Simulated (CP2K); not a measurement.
# One shape, several levels: triplet ICl

Wanted: a comparison of 3 runs (UHF/3-21G, AM1, PM6) of triplet ICl. 

Program for the calculation: CP2K 2026.2.

10 further runs of the same task are left out: 7 that didn't finish, 3 set aside as unsound or not needed.

### 1 The molecule

The species is ICl (2 atoms), meant as a triplet with charge 0. SMILES of the parent species: `ClI`. Geometry: relaxed at PBE0-D4/def2-TZVP. That shape belongs to the parent species and isn't relaxed for this state.

Bond lengths: Cl1–I2 2.312 Å.

### 2 A single-point energy at UHF/3-21G (run 1)

qs.inp

```
&GLOBAL
 PROJECT_NAME qs
 RUN_TYPE ENERGY
 PRINT_LEVEL MEDIUM
&END GLOBAL

&FORCE_EVAL
 METHOD QUICKSTEP
 &DFT
  BASIS_SET_FILE_NAME ./3_21g.basis
  POTENTIAL_FILE_NAME POTENTIAL
  MULTIPLICITY 3
  SPIN_POLARIZED T
  &QS
   METHOD GAPW
   EPS_DEFAULT 1.0E-10
  &END QS
  &MGRID
   CUTOFF 280
   REL_CUTOFF 50
   NGRIDS 4
  &END MGRID
  &POISSON
   PERIODIC NONE
   POISSON_SOLVER MULTIPOLE
  &END POISSON
  &SCF
   SCF_GUESS ATOMIC
   EPS_SCF 1.0E-07
   MAX_SCF 150
   ADDED_MOS 3
   &DIAGONALIZATION
    ALGORITHM STANDARD
   &END DIAGONALIZATION
   &MIXING
    METHOD DIRECT_P_MIXING
    ALPHA 0.4
   &END MIXING
  &END SCF
  &XC
   &XC_FUNCTIONAL NONE
   &END XC_FUNCTIONAL
   &HF
    FRACTION 1
    &SCREENING
     EPS_SCHWARZ 1.0E-10
    &END SCREENING
    &MEMORY
     MAX_MEMORY 1050
    &END MEMORY
   &END HF
  &END XC
  &PRINT
   &MOMENTS
    PERIODIC F
    REFERENCE COM
    MAX_MOMENT 1
   &END MOMENTS
   &MO ON
    ENERGIES T
    OCCUPATION_NUMBERS T
    NDIGITS 6
    &EACH
     QS_SCF 0
    &END EACH
    ADD_LAST NUMERIC
   &END MO
   &LOWDIN ON
   &END LOWDIN
   &HIRSHFELD OFF
   &END HIRSHFELD
   &MO_MOLDEN ON
    NDIGITS 8
   &END MO_MOLDEN
  &END PRINT
 &END DFT
 &SUBSYS
  &CELL
   ABC 7 7 9.3
   PERIODIC NONE
  &END CELL
  &COORD
   UNIT bohr
   Cl     0.0000000     0.0000000    -0.0048755
   I      0.0000000     0.0000000     4.3635666
  &END COORD
  &TOPOLOGY
   &CENTER_COORDINATES
   &END CENTER_COORDINATES
  &END TOPOLOGY
  &KIND Cl
   BASIS_SET 3-21G
   POTENTIAL ALL
   LEBEDEV_GRID 194
   RADIAL_GRID 100
  &END KIND
  &KIND I
   BASIS_SET 3-21G
   POTENTIAL ALL
   LEBEDEV_GRID 194
   RADIAL_GRID 100
  &END KIND
 &END SUBSYS
&END FORCE_EVAL
```

Run with:

```bash
$ OMP_NUM_THREADS=1 cp2k.psmp -i qs.inp > qs.out 2>&1
```

Output:

```text
CP2K| version string:                                       CP2K version 2026.2
[...]
 GLOBAL| Method name                                                        CP2K
[...]
 GLOBAL| Run type                                                         ENERGY
[...]
 DFT| Spin unrestricted (spin-polarized) Kohn-Sham calculation               UKS
 DFT| Multiplicity                                                             3
[...]
 DFT| Charge                                                                   0
[...]
 QS| Method:                                                                GAPW
[...]
 QS| Density cutoff [a.u.]:                                                140.0
[...]
 QS| Relative density cutoff [a.u.]:                                        25.0
[...]
                             - Atoms:                                          2
[...]
                             - Spherical basis functions:                     44
[...]
 Number of electrons:                                                         36
[...]
     1 P_Mix/Diag. 0.40E+00    1.6     0.43072077     -7344.8733879920 -7.34E+03
[...]
    36 DIIS/Diag.  0.21E-06    0.2     0.00000007     -7344.5018477638  9.09E-13
  *** SCF run converged in    36 steps ***
[...]
  Overlap energy of the core charge distribution:               0.00000000292674
  Self energy of the core charge distribution:              -1783.65096658235711
  Core Hamiltonian energy:                                  -6267.43496623759165
  Hartree energy:                                             239.59065843983078
  Exchange-correlation energy:                                  0.00000000000000
  Hartree-Fock Exchange energy:                              -201.38818334424985
[...]
 ENERGY| Total FORCE_EVAL ( QS ) energy [hartree]          -7344.501847763792284
[...]
```

Wall time 9 s (1 thread of Arm Neoverse V2, shared host); peak memory 0.33 GiB.

### 3 The energy at AM1 (run 2)

qs.inp

```
&GLOBAL
    PROJECT qs
    RUN_TYPE ENERGY
    PRINT_LEVEL MEDIUM
&END GLOBAL

&FORCE_EVAL
    METHOD QUICKSTEP
    &DFT
        MULTIPLICITY 3
        UNRESTRICTED_KOHN_SHAM T
        &QS
            METHOD AM1
            EPS_DEFAULT 1.0E-10
            &SE
                &COULOMB
                    CUTOFF [angstrom] 50
                    RC_RANGE [angstrom] 0
                &END COULOMB
                &EXCHANGE
                    CUTOFF [angstrom] 50
                    RC_RANGE [angstrom] 0
                &END EXCHANGE
            &END SE
        &END QS
        &POISSON
            PERIODIC NONE
            POISSON_SOLVER ANALYTIC
        &END POISSON
        &SCF
            SCF_GUESS ATOMIC
            EPS_SCF 1.0E-06
            MAX_SCF 40
            &OT
                MINIMIZER CG
                PRECONDITIONER FULL_ALL
            &END OT
            &OUTER_SCF
                EPS_SCF 1.0E-06
                MAX_SCF 8
            &END OUTER_SCF
        &END SCF
        &PRINT
            &MOMENTS
                PERIODIC F
                REFERENCE COM
                MAX_MOMENT 1
            &END MOMENTS
            &MO_CUBES
                NLUMO 5
                NHOMO -1
                WRITE_CUBE F
            &END MO_CUBES
            &HIRSHFELD OFF
            &END HIRSHFELD
        &END PRINT
    &END DFT
    &SUBSYS
        &CELL
            ABC 12 12 14.3
            PERIODIC NONE
        &END CELL
        &COORD
            Cl     0.000000     0.000000    -0.002580
            I      0.000000     0.000000     2.309100
        &END COORD
        &TOPOLOGY
            &CENTER_COORDINATES
            &END CENTER_COORDINATES
        &END TOPOLOGY
    &END SUBSYS
&END FORCE_EVAL
```

Run with:

```bash
$ OMP_NUM_THREADS=1 cp2k.psmp -i qs.inp > qs.out 2>&1
```

Output:

```text
CP2K| version string:                                       CP2K version 2026.2
[...]
 GLOBAL| Method name                                                        CP2K
[...]
 GLOBAL| Run type                                                         ENERGY
[...]
                             - Atoms:                                          2
[...]
                             - Spherical basis functions:                      8
[...]
 Number of electrons:                                                          8
[...]
     1 OT CG       0.15E+00    0.0     0.11793766       -26.0529034439 -2.61E+01
[...]
    19 OT CG       0.45E+00    0.0     0.00000051       -26.4776118627 -3.41E-11
  *** SCF run converged in    19 steps ***
  Core-core repulsion energy [eV]:                            284.59218965763364
  Core Hamiltonian energy [eV]:                             -1190.29814889835438
  Two-electron integral energy [eV]:                          370.42699847885717
  Electronic energy [eV]:                                   -1005.08464965892597
  Total energy [eV]:                                         -720.49246000129222
  Atomic reference energy [eV]:                               721.42636344250536
  Heat of formation [kcal/mol]:                                21.53632668279031
[...]
 SE_DIPOLE| Moment [Debye]         -0.00000030      -0.00000051      -2.96857744
 SE_DIPOLE| Derivative [a.u.]       0.00000000       0.00000000       0.00000000
 *** WARNING in qs_scf_post_se.F:140 :: Printing of MO cube files not ***
 *** implemented for Semi-Empirical method.                           ***
 ENERGY| Total FORCE_EVAL ( QS ) energy [hartree]            -26.477611862716682
[...]
```

Run time: 0.4 s. Hardware: 1 thread of Arm Neoverse V2, shared host.

### 4 A single-point energy at PM6 (run 3)

job.inp

```
&GLOBAL
  PROJECT_NAME job
  RUN_TYPE ENERGY
  PRINT_LEVEL MEDIUM
&END GLOBAL

&FORCE_EVAL
  METHOD Quickstep
  &DFT
    MULTIPLICITY 3
    LSD T
    ! Quickstep
    &QS
      METHOD PM6
      EPS_DEFAULT 1.0E-10
      &SE
        &COULOMB
          CUTOFF [angstrom] 50
          RC_RANGE [angstrom] 0
        &END COULOMB
        &EXCHANGE
          CUTOFF [angstrom] 50
          RC_RANGE [angstrom] 0
        &END EXCHANGE
      &END SE
    &END QS
    &POISSON
      PERIODIC NONE
      POISSON_SOLVER ANALYTIC
    &END POISSON
    &SCF
      SCF_GUESS ATOMIC
      EPS_SCF 1.0E-07
      MAX_SCF 100
      &DIAGONALIZATION
        ALGORITHM STANDARD
      &END DIAGONALIZATION
      &MIXING
        METHOD DIRECT_P_MIXING
        ALPHA 0.4
      &END MIXING
    &END SCF
    &PRINT
      &MOMENTS
        PERIODIC F
        REFERENCE COM
        MAX_MOMENT 1
      &END MOMENTS
      &MO ON
        ENERGIES T
        OCCUPATION_NUMBERS T
        NDIGITS 6
        &EACH
          QS_SCF 0
        &END EACH
        ADD_LAST NUMERIC
      &END MO
      &HIRSHFELD OFF
      &END HIRSHFELD
    &END PRINT
  &END DFT
  ! structure
  &SUBSYS
    ! vacuum box
    &CELL
      ABC 10 10 12.3
      PERIODIC NONE
    &END CELL
    &COORD
      Cl     5.000000     5.000000     4.994160
      I      5.000000     5.000000     7.305840
    &END COORD
  &END SUBSYS
&END FORCE_EVAL
```

Run with:

```bash
$ OMP_NUM_THREADS=1 cp2k.psmp -i job.inp > job.out 2>&1
```

Output:

```text
CP2K| version string:                                       CP2K version 2026.2
[...]
 GLOBAL| Method name                                                        CP2K
[...]
 GLOBAL| Run type                                                         ENERGY
[...]
                             - Atoms:                                          2
[...]
                             - Spherical basis functions:                     18
[...]
 Number of electrons:                                                          8
[...]
     1 P_Mix/Diag. 0.40E+00    0.0     0.49500047       -17.8599114737 -1.79E+01
[...]
    17 DIIS/Diag.  0.74E-07    0.0     0.00000006       -18.4840860786 -2.70E-13
  *** SCF run converged in    17 steps ***
  Core-core repulsion energy [eV]:                            252.32963852426508
  Core Hamiltonian energy [eV]:                              -802.61101372469159
  Two-electron integral energy [eV]:                           94.60762735615538
  Electronic energy [eV]:                                    -755.30720004661396
  Total energy [eV]:                                         -502.97756152234882
  Atomic reference energy [eV]:                               503.40175804250532
  Heat of formation [kcal/mol]:                                 9.78220491823557
[...]
 SE_DIPOLE| Moment [Debye]          0.00000000       0.00000000      -2.71924095
 SE_DIPOLE| Derivative [a.u.]       0.00000000       0.00000000       0.00000000
 ENERGY| Total FORCE_EVAL ( QS ) energy [hartree]            -18.484086078597642
[...]
```

Run time: 0.22 s. Hardware: 1 thread of Arm Neoverse V2, shared host.

### 5 The series

```
run      level  scheme  SCF convergence threshold   energy (Eh)  dipole moment (D)  HOMO energy (eV)  wall time
  1  UHF/3-21G    GAPW                      1e-07  -7344.501848               3.24             -8.27        9 s
  2        AM1       –                      1e-06    -26.477612               2.97                 –      0.4 s
  3        PM6       –                      1e-07    -18.484086               2.72             -9.67     0.22 s
```

### 6 What came out

| quantity | value |
| --- | --- |
| run 3: total energy | -18.48409 Eh |
| run 3: dipole moment | 2.72 D |
| run 3: HOMO energy (highest over α and β) | -9.67 eV |
| run 3: heat of formation | 9.8 kcal/mol |

What this shows: The dipole moment (its size) runs from 2.72 D (PM6) to 3.24 D (UHF/3-21G). The two ends differ in method and basis and Hamiltonian. In run 1 relativity is left out where basis or elements ask for it. Force-field and semi-empirical energies have zeros of their own, so their totals don't compare. All runs together took 9.6 s, the longest 9 s.
